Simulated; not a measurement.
Run this with the program's Python interface and show what comes out.

Script `run_freq.py`:
```python
"""Vibrations of CH4ClFOSi."""

import dft
from ase import Atoms
import numpy as np

atoms = Atoms(["C", "O", "Si", "F", "Cl", "H", "H", "H", "H"], positions=[
    [-1.2964, -0.2147, 0.08],
    [-0.21, -0.5071, -0.7086],
    [1.254, -0.0301, -0.1703],
    [1.3985, -0.1878, 1.4315],
    [1.4994, 1.9331, -0.6674],
    [-2.2312, -0.5363, -0.4495],
    [-1.2787, -0.6379, 1.0614],
    [-1.4204, 0.9327, 0.1621],
    [2.3732, -0.7982, -0.7563],
])
geometry = dft.Crystal.molecule_from_ase(atoms)

setup = geometry.calculation().basis(gaussian="def2-SVP").functional("HF")
symbols = [site.symbol for site in geometry.cartesian_sites]
start = np.array([site.position_ang for site in geometry.cartesian_sites], dtype=float)
r = setup.relax(force_tolerance=0.003).run().report
end = np.array(r["positions_ang"])

print("bond        before    after (A)")
for i, j in [(0, 1), (0, 5), (0, 6), (0, 7), (1, 2), (2, 3), (2, 4), (2, 8)]:
    d0, d1 = (np.linalg.norm(xyz[i] - xyz[j]) for xyz in (start, end))
    print(f"{symbols[i]}{i}-{symbols[j]}{j}".ljust(10), f"{d0:8.4f} {d1:8.4f}")

# frequencies need a stationary point, so they are taken at the relaxed geometry
minimum = dft.Crystal.molecule()
for symbol, xyz in zip(symbols, end):
    minimum = minimum.atom(symbol, xyz.tolist())
vibrating = minimum.calculation()
vibrating = vibrating.basis(gaussian="def2-SVP")
vibrating = vibrating.functional("HF")
vibrating = vibrating.phonons(temperatures=(100, 500, 100))
vib = vibrating.run().report["vibrations"]
sums = vib["harmonic_sums"]
modes = [m["omega_inv_cm"] for m in sums["modes_at_gamma"] if m["rigid_motion"] == "no"]
for number, w in enumerate(modes, start=1):
    print(f"mode {number:2d} {w:9.1f} 1/cm {w / 8065.544 * 1000:8.2f} meV")
print("imaginary modes:", sum(w < 0 for w in modes), " zero-point energy:", round(sums["zero_point_energy_ev"], 4), "eV")
print("T (K)   F_vib (eV)   S_vib (meV/K)   C_vib (meV/K)")
for row in zip(sums["temperatures_k"], sums["vibrational_free_energy_ev"], vib["entropy_ev_per_k"], vib["heat_capacity_ev_per_k"]):
    print(f"{row[0]:6.1f} {row[1]:11.4f} {1000 * row[2]:13.4f} {1000 * row[3]:15.4f}")
```

```console
$ python run_freq.py
bond        before    after (A)
C0-O1        1.3739   1.4022
C0-H5        1.1214   1.0870
C0-H6        1.0689   1.0904
C0-H7        1.1570   1.0905
O1-Si2       1.6311   1.6105
Si2-F3       1.6160   1.5994
Si2-Cl4      2.0400   2.0550
Si2-H8       1.4785   1.4537
mode  1      66.1 1/cm     8.19 meV
mode  2      81.9 1/cm    10.15 meV
mode  3     151.0 1/cm    18.72 meV
mode  4     262.6 1/cm    32.56 meV
mode  5     321.1 1/cm    39.81 meV
mode  6     436.2 1/cm    54.08 meV
mode  7     579.7 1/cm    71.87 meV
mode  8     810.9 1/cm   100.54 meV
mode  9     903.2 1/cm   111.98 meV
mode 10     917.7 1/cm   113.78 meV
mode 11     985.9 1/cm   122.24 meV
mode 12    1267.3 1/cm   157.13 meV
mode 13    1284.9 1/cm   159.31 meV
mode 14    1322.3 1/cm   163.94 meV
mode 15    1608.0 1/cm   199.37 meV
mode 16    1610.4 1/cm   199.66 meV
mode 17    1611.9 1/cm   199.85 meV
mode 18    2492.4 1/cm   309.02 meV
mode 19    3191.9 1/cm   395.75 meV
mode 20    3279.9 1/cm   406.66 meV
mode 21    3311.0 1/cm   410.51 meV
imaginary modes: 0  zero-point energy: 1.6426 eV
T (K)   F_vib (eV)   S_vib (meV/K)   C_vib (meV/K)
 100.0      1.6338        0.2209          0.2718
 200.0      1.5990        0.4688          0.4566
 300.0      1.5411        0.6855          0.6225
 400.0      1.4624        0.8864          0.7793
 500.0      1.3642        1.0755          0.9169
```

The frequencies are harmonic and unscaled, in a modest basis. The result belongs to the one conformer reached from this start, and soft torsions count as harmonic oscillators. Run time: 2.8 min on 1 thread of Intel(R) Xeon(R) Platinum 8259CL CPU @ 2.50GHz (Skylake/Cascade Lake), with other jobs on the host, peak memory 0.27 GiB.

(A comment or docstring line of the script was reworded after the run, the code is as it ran; lines on the test bed's own set-up are left out of the output.)
